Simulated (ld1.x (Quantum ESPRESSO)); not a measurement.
# Fr: generating and testing a TM potential

Task: generate the file, and judge it by its errors in other configurations, its logarithmic derivatives, its ghosts and its cutoff.

Method: ld1.x (Quantum ESPRESSO) 7.5, PBE, scalar-relativistic.

## (1) The design

Typed settings, in words:

| Property | Result |
| --- | --- |
| element | francium (Fr, Z = 87) |
| type | norm-conserving Troullier–Martins (Kleinman–Bylander form) |
| frozen core | [Rn] |
| valence charge | 1 |
| reference configuration | 6d0.5 7s0.5 7p0 |
| partial waves | 7s (bound): rc 3.15 bohr; 7p (bound, empty): rc 4.05 bohr; 6d (bound): rc 4.20 bohr |
| local potential | the d channel |
| core correction | not asked for |

## (2) Generation

Input file Fr.in:

```
 &input
   title='Fr', zed=87., rel=1, dft='PBE', iswitch=3,
   config='[Rn] 6d0.5 7s0.5 7p0',
   nld=3, rlderiv=4.55, eminld=-2.0, emaxld=5.0, deld=0.02
 /
 &inputp
   pseudotype=2, tm=.true., lloc=2,
   nlcc=.false.,
   file_pseudopw='Fr.UPF', file_wfcaegen='ae.wfc', file_wfcncgen='nc.wfc', file_beta='beta', file_chi='chi'
 /
3
7S  1  0   0.50   0.00  3.15  3.15  0.0
7P  2  1   0.00   0.00  4.05  4.05  0.0
6D  3  2   0.50   0.00  4.20  4.20  0.0
 &test
   configts(1)='6d0.5 7s0.5 7p0'
 /
```

On the command line:

```sh
$ ld1.x < Fr.in > Fr.out
```

The output, Fr.out (without the banner and most projector matrices):

```text
     Program LD1 v.7.5
     --------------------------- All-electron run ----------------------------

     Fr
     scalar relativistic calculation

     atomic number is 87.00
     dft =PBE   lsd =0 sic =0 latt =0  beta=0.20 tr2=1.0E-14
     Exchange-correlation= PBE
                           (   1   4   3   4   0   0   0)
     mesh =1287 r(mesh) = 100.39294 a.u. xmin = -7.00 dx = 0.01250
     1 Ry =  13.60569312 eV, c = 137.03599908

     n l     nl                  e(Ry)          e(Ha)          e(eV)
     1 0     1S 1( 2.00)     -7454.2825     -3727.1413   -101420.6805
     2 0     2S 1( 2.00)     -1363.6711      -681.8355    -18553.6902
     2 1     2P 1( 6.00)     -1152.1488      -576.0744    -15675.7829
     3 0     3S 1( 2.00)      -336.3966      -168.1983     -4576.9092
     3 1     3P 1( 6.00)      -276.8123      -138.4061     -3766.2229
     4 0     4S 1( 2.00)       -81.4094       -40.7047     -1107.6306
     4 1     4P 1( 6.00)       -61.9167       -30.9583      -842.4192
     3 2     3D 1(10.00)      -220.7978      -110.3989     -3004.1078
     5 0     5S 1( 2.00)       -16.3270        -8.1635      -222.1403
     5 1     5P 1( 6.00)       -10.5763        -5.2881      -143.8978
     4 2     4D 1(10.00)       -40.8453       -20.4226      -555.7279
     6 0     6S 1( 2.00)        -2.1162        -1.0581       -28.7922
     5 2     5D 1(10.00)        -4.2607        -2.1303       -57.9696
     4 3     4F 1(14.00)       -17.9727        -8.9864      -244.5314
     6 1     6P 1( 6.00)        -0.9219        -0.4609       -12.5430
     6 2     6D 1( 0.50)        -0.0322        -0.0161        -0.4378
     7 0     7S 1( 0.50)        -0.1740        -0.0870        -2.3675
     7 1     7P 1( 0.00)        -0.0590        -0.0295        -0.8029

     final scf error:  7.1E-15 reached in  27 iterations

     Etot =  -48517.137554 Ry,  -24258.568777 Ha, -660109.284764 eV

     Ekin =   55907.672368 Ry,   27953.836184 Ha,  760662.633462 eV
     Encl = -121917.333403 Ry,  -60958.666702 Ha,-1658769.824660 eV
     Eh   =   18348.256799 Ry,    9174.128399 Ha,  249640.751345 eV
     Exc  =    -855.733317 Ry,    -427.866659 Ha,  -11642.844912 eV

     normalization and overlap integrals

     s(1S/1S) =  1.000000  <r> =   0.0148  <r2> =    0.0003  r(max) =   0.0090
     s(2S/2S) =  1.000000  <r> =   0.0622  <r2> =    0.0046  r(max) =   0.0528
     s(2P/2P) =  1.000000  <r> =   0.0572  <r2> =    0.0040  r(max) =   0.0443
     s(3S/3S) =  1.000000  <r> =   0.1604  <r2> =    0.0295  r(max) =   0.1491
     s(3P/3P) =  1.000000  <r> =   0.1635  <r2> =    0.0310  r(max) =   0.1491
     s(4S/4S) =  1.000000  <r> =   0.3501  <r2> =    0.1382  r(max) =   0.3317
     s(4P/4P) =  1.000000  <r> =   0.3751  <r2> =    0.1597  r(max) =   0.3531
     s(3D/3D) =  1.000000  <r> =   0.1484  <r2> =    0.0258  r(max) =   0.1220
     s(5S/5S) =  1.000000  <r> =   0.7497  <r2> =    0.6283  r(max) =   0.7023
     s(5P/5P) =  1.000000  <r> =   0.8475  <r2> =    0.8069  r(max) =   0.7859
     s(4D/4D) =  1.000000  <r> =   0.3914  <r2> =    0.1764  r(max) =   0.3576
     s(6S/6S) =  1.000000  <r> =   1.7622  <r2> =    3.4830  r(max) =   1.5826
     s(5D/5D) =  1.000000  <r> =   1.0341  <r2> =    1.2211  r(max) =   0.9018
     s(4F/4F) =  1.000000  <r> =   0.3972  <r2> =    0.1863  r(max) =   0.3156
     s(6P/6P) =  1.000000  <r> =   2.2571  <r2> =    5.7852  r(max) =   1.9330
     s(6D/6D) =  1.000000  <r> =   7.3483  <r2> =   70.0273  r(max) =   4.3562
     s(7S/7S) =  1.000000  <r> =   5.4909  <r2> =   34.5066  r(max) =   4.5226
     s(7P/7P) =  1.000000  <r> =   8.7560  <r2> =   88.2776  r(max) =   7.1821

     ------------------------ End of All-electron run ------------------------

     --------------------- Generating NC pseudopotential ---------------------

      Generating local pot.: lloc=2, matching radius rcloc =   4.2000

      Wfc   7S  rcut= 3.187  Using Troullier-Martins method

      Wfc   7P  rcut= 4.092  Using Troullier-Martins method

     ------------------- End of pseudopotential generation -------------------

     [... the all-electron block is printed once more ...]


     Computing logarithmic derivative in   4.55107
     Computing logarithmic derivative in   4.55107
     Computing the partial wave expansion
     R is outside the sphere for l=    0 j= 0.00
     R is outside the sphere for l=    1 j= 0.00
       no projector for channel:   2

     ---------------------- Testing the pseudopotential ----------------------

     Fr
     scalar relativistic calculation

     atomic number is 87.00   valence charge is  1.00
     dft =PBE   lsd =0 sic =0 latt =0  beta=0.20 tr2=1.0E-14
     mesh =1287 r(mesh) = 100.39294 xmin = -7.00 dx = 0.01250

     n l     nl             e AE (Ry)        e PS (Ry)    De AE-PS (Ry)
     3 2     6D   1( 0.50)       -0.03218       -0.03245        0.00027
     1 0     7S   1( 0.50)       -0.17401       -0.17401       -0.00000
     2 1     7P   1( 0.00)       -0.05901       -0.05901       -0.00000

     eps = 1.5E-15  iter = 17

     Etot =  -48517.137554 Ry,  -24258.568777 Ha, -660109.284764 eV
     Etotps =    -0.205656 Ry,      -0.102828 Ha,      -2.798087 eV

     Ekin =       0.216612 Ry,       0.108306 Ha,       2.947158 eV
     Encl =      -0.486977 Ry,      -0.243488 Ha,      -6.625654 eV
     Ehrt =       0.142340 Ry,       0.071170 Ha,       1.936641 eV
     Ecxc =      -0.136689 Ry,      -0.068344 Ha,      -1.859746 eV
     Epseu=       0.059057 Ry,       0.029529 Ha,       0.803515 eV

     ---------------------- End of pseudopotential test ----------------------
```

Run time: 1.6 s. Hardware: 1 thread of Neoverse-V1, shared host. This counts the later configuration tests of the new file too.

All-electron and pseudo partial waves u(r) = r·R(r), from the program's wave files:

```
r (bohr)    7p AE   7p PS    6d AE   6d PS
   0.210  -0.0214  0.0075   0.0385  0.0005
   0.420  -0.0035  0.0277   0.0248  0.0040
   0.630   0.0763  0.0549  -0.0904  0.0128
   0.840   0.0506  0.0815  -0.1182  0.0287
   1.050  -0.0203  0.1007  -0.0770  0.0520
   1.260  -0.0844  0.1090  -0.0088  0.0820
   1.470  -0.1240  0.1069   0.0622  0.1169
   1.680  -0.1386  0.0980   0.1261  0.1543
   1.890  -0.1331  0.0868   0.1797  0.1915
   2.100  -0.1134  0.0765   0.2228  0.2260
   2.310  -0.0843  0.0694   0.2565  0.2562
   2.520  -0.0499  0.0664   0.2824  0.2813
   2.730  -0.0130  0.0680   0.3018  0.3010
   2.940   0.0245  0.0750   0.3163  0.3158
   3.150   0.0613  0.0880   0.3268  0.3267
   3.360   0.0965  0.1075   0.3343  0.3343
   3.570   0.1297  0.1326   0.3396  0.3396
   3.780   0.1606  0.1609   0.3431  0.3431
   3.990   0.1891  0.1891   0.3452  0.3452
   4.200   0.2151  0.2151   0.3463  0.3463
   4.410   0.2388  0.2388   0.3466  0.3466
   4.620   0.2600  0.2600   0.3461  0.3461
   4.830   0.2791  0.2791   0.3451  0.3451
   5.040   0.2960  0.2960   0.3437  0.3437
   5.250   0.3109  0.3109   0.3420  0.3420
   5.460   0.3239  0.3239   0.3399  0.3399
```

## (3) Testing the new file in other configurations

Input file Fr.test.in:

```
 &input
   title='Fr', zed=87., rel=1, dft='PBE', iswitch=2,
   config='[Rn] 6d0.5 7s0.5 7p0'
 /
 &test
   file_pseudo='Fr.UPF', nconf=5,
   configts(1)='6d0.5 7s0.5 7p0',
   configts(2)='6d0 7s1 7p0',
   configts(3)='6d0 7s0.5 7p0',
   configts(4)='6d0 7s0 7p1',
   configts(5)='6d1 7s0 7p0'
 /
```

On the command line:

```sh
$ ld1.x < Fr.test.in > Fr.test.out
```

Fr.test.out, the pseudopotential blocks, each with the warnings that came before it:

```text
     ---------------------- Testing the pseudopotential ----------------------

     Fr
     scalar relativistic calculation

     atomic number is 87.00   valence charge is  1.00
     dft =PBE   lsd =0 sic =0 latt =0  beta=0.20 tr2=1.0E-14
     mesh =1287 r(mesh) = 100.39294 xmin = -7.00 dx = 0.01250

     n l     nl             e AE (Ry)        e PS (Ry)    De AE-PS (Ry)
     3 2     6D   1( 0.50)       -0.03218       -0.03245        0.00027
     1 0     7S   1( 0.50)       -0.17401       -0.17401       -0.00000
     2 1     7P   1( 0.00)       -0.05901       -0.05901       -0.00000

     eps = 1.9E-15  iter = 17

     Etot =  -48517.137554 Ry,  -24258.568777 Ha, -660109.284763 eV
     Etotps =    -0.205656 Ry,      -0.102828 Ha,      -2.798087 eV

     Ekin =       0.216612 Ry,       0.108306 Ha,       2.947158 eV
     Encl =      -0.486977 Ry,      -0.243488 Ha,      -6.625654 eV
     Ehrt =       0.142340 Ry,       0.071170 Ha,       1.936641 eV
     Ecxc =      -0.136689 Ry,      -0.068344 Ha,      -1.859746 eV
     Epseu=       0.059057 Ry,       0.029529 Ha,       0.803515 eV

     ---------------------- End of pseudopotential test ----------------------

     ---------------------- Testing the pseudopotential ----------------------

     Fr
     [...]
     n l     nl             e AE (Ry)        e PS (Ry)    De AE-PS (Ry)
     3 2     6D   1( 0.00)       -0.01618       -0.01234       -0.00384
     1 0     7S   1( 1.00)       -0.15944       -0.16038        0.00093
     2 1     7P   1( 0.00)       -0.04450       -0.04288       -0.00162

     eps = 7.7E-15  iter = 18

     Etot =  -48517.208602 Ry,  -24258.604301 Ha, -660110.251427 eV
     Etotps =    -0.278282 Ry,      -0.139141 Ha,      -3.786220 eV
     dEtot_ae =      -0.071048 Ry
     dEtot_ps =      -0.072626 Ry,   Delta E=       0.001578 Ry

     [...]
     ---------------------- End of pseudopotential test ----------------------

     ---------------------- Testing the pseudopotential ----------------------

     Fr
     [...]
     n l     nl             e AE (Ry)        e PS (Ry)    De AE-PS (Ry)
     3 2     6D   1( 0.00)       -0.14647       -0.13234       -0.01413  !
     1 0     7S   1( 0.50)       -0.29443       -0.28627       -0.00816  !
     2 1     7P   1( 0.00)       -0.14746       -0.14317       -0.00429

     eps = 7.4E-15  iter = 34

     Etot =  -48517.095869 Ry,  -24258.547934 Ha, -660108.717608 eV
     Etotps =    -0.166424 Ry,      -0.083212 Ha,      -2.264318 eV
     dEtot_ae =       0.041685 Ry
     dEtot_ps =       0.039231 Ry,   Delta E=       0.002454 Ry

     [...]
     ---------------------- End of pseudopotential test ----------------------

     ---------------------- Testing the pseudopotential ----------------------

     Fr
     [...]
     n l     nl             e AE (Ry)        e PS (Ry)    De AE-PS (Ry)
     3 2     6D   1( 0.00)       -0.07445       -0.03416       -0.04028  !
     1 0     7S   1( 0.00)       -0.21564       -0.15652       -0.05912  !
     2 1     7P   1( 1.00)       -0.09354       -0.07842       -0.01512  !

     eps = 9.5E-15  iter = 57

     Etot =  -48517.090508 Ry,  -24258.545254 Ha, -660108.644679 eV
     Etotps =    -0.173272 Ry,      -0.086636 Ha,      -2.357487 eV
     dEtot_ae =       0.047045 Ry
     dEtot_ps =       0.032383 Ry,   Delta E=       0.014662 Ry

     [...]
     ---------------------- End of pseudopotential test ----------------------

     Warning: n=1, l=0 expected 0 nodes, found 1
     ---------------------- Testing the pseudopotential ----------------------

     Fr
     [...]
     n l     nl             e AE (Ry)        e PS (Ry)    De AE-PS (Ry)
     3 2     6D   1( 1.00)       -0.04481       -0.04473       -0.00008
     1 0     7S   1( 0.00)       -0.18510       -0.18510        0.00000
     2 1     7P   1( 0.00)       -0.07113       -0.06895       -0.00218

     eps = 2.1E-15  iter = 13

     Etot =  -48517.067018 Ry,  -24258.533509 Ha, -660108.325081 eV
     Etotps =    -0.137213 Ry,      -0.068606 Ha,      -1.866876 eV
     dEtot_ae =       0.070535 Ry
     dEtot_ps =       0.068443 Ry,   Delta E=       0.002093 Ry

     [...]
     ---------------------- End of pseudopotential test ----------------------
```

Excitation and ionisation energies from 6d0.5 7s0.5 7p0, with the error of the potential. A star marks tests that logged a warning.

```tsv
valence configuration	charge	ΔE all-electron (eV)	error AE − PS (meV)
6d0 7s1 7p0	0	-0.967	+21
6d0 7s0.5 7p0	+0.5	0.567	+33
6d0 7s0 7p1	0	0.640	+199
6d1 7s0 7p0 *	0	0.960	+28
```

## (4) Logarithmic derivatives

Taken from the files of the generation run. The phase is arctan(r·u′/u) with u = r·R, unwrapped, with energies in Ry. A pole is an energy at which the radial function vanishes at the test radius. The pseudo phase is shifted by a multiple of π to meet the all-electron one at the reference energy. Levels narrower than the energy grid can be missing from the poles. The last column is the largest difference on the grid between −1 and +1 Ry.

```tsv
channel	radius (bohr)	reference (Ry)	poles AE	poles PS	window around the reference with phases within 0.05 rad (Ry)	largest difference near zero (rad)
s	4.55	-0.17	0.65, 3.83	-0.21, 0.81, 3.83	-0.2 to 1.0	3.129
p	4.55	-0.06	-0.88, 1.43, 4.88	0.09, 2.65	-0.5 to 0.0	2.752
d	4.55	-0.03	0.41, 2.77	0.40, 2.62	below 1.1	0.010
```

Phases (rad) along the scan:

```csv
E (Ry),s AE,s PS,d AE,d PS
-2.00,1.411,4.538,1.413,1.413
-1.52,1.368,4.504,1.388,1.388
-1.04,1.304,4.437,1.346,1.346
-0.56,1.117,4.236,1.247,1.247
-0.08,-0.618,-0.583,0.400,0.400
0.40,-1.478,-1.440,-1.567,-1.569
0.88,-1.630,-1.586,-1.815,-1.825
1.36,-1.757,-1.673,-2.876,-3.133
1.84,-2.151,-1.795,-4.460,-4.500
2.32,-4.229,-2.337,-4.640,-4.661
2.80,-4.566,-4.353,-4.716,-4.738
3.28,-4.656,-4.608,-4.778,-4.815
3.76,-4.706,-4.701,-4.866,-4.989
4.24,-4.747,-4.803,-5.179,-6.974
4.72,-4.793,-6.300,-7.384,-7.684
```

## (5) Cutoff and ghost test in a Bessel basis

This step uses the generator's waves and projectors in a separate script. Basis: spherical Bessel functions vanishing at 20 bohr, q² up to the cutoff; potential fixed at the reference.

All-electron valence levels (Ry): 7s -0.1740, 7p -0.0590, 6d -0.0322. The lowest levels of each channel (Ry) by cutoff; the last column sums, over occupied levels, occupation times the distance from the level at 400 Ry. A positive value at high cutoff is not a bound level.

| cutoff (Ry) | s #1 | s #2 | p #1 | d #1 | f #1 | Σ f·Δε (mRy) |
| --- | --- | --- | --- | --- | --- | --- |
| 6 | -0.1890 | -0.1630 | -0.0548 | -0.0307 | 0.0598 | 5.6 |
| 8 | -0.2097 | -0.1734 | -0.0561 | -0.0311 | 0.0598 | 0.3 |
| 10 | -0.2100 | -0.1734 | -0.0567 | -0.0311 | 0.0598 | 0.3 |
| 12 | -0.2110 | -0.1736 | -0.0572 | -0.0311 | 0.0598 | 0.2 |
| 400 | -0.2128 | -0.1740 | -0.0578 | -0.0311 | 0.0598 | 0.0 |

The sum stays within 10 mRy from 6 Ry or less and within 1 mRy from 8 Ry. The sum leaves out empty levels, which can need more. Ghost test: ghost state, bound below the all-electron valence or empty levels of the same l: s at -2.90 eV.

## (6) Summary of results

| quantity | value |
| --- | --- |
| cutoffs for 10 and 1 mRy, occupied levels | 6 Ry or less and 8 Ry |
| bound ghosts | s at -2.90 eV |
| largest test error (AE − PS) | +199 meV, for 6d0 7s0 7p1 |
| largest phase difference near zero energy, channels read | 3.129 rad |

In words: A bound ghost (s) makes it unfit for use: electrons can fall into a state that the atom doesn't have. The worst unpolarised test, 6d0 7s0 7p1, is off by 199 meV on 0.6 eV; by total energies transferability rates as poor. By its cutoff, 6 Ry or less for the looser tolerance, it is soft on the atom at that tolerance. The slowest occupied level is 7s: taken alone it needs 8 Ry to come within 1 mRy, against 6 Ry or less for 6d. Of the channels read, s scatters worst near zero energy, by up to 3.13 rad. A step near π is an extra or missing state, not a misfit of shape. The pseudo curves have poles with no partner nearby in the atom's: s at -0.21 Ry, p at 0.09 Ry. At positive energy that is a spurious or a displaced resonance. These are tests on the free atom; a crystal test is still owed.
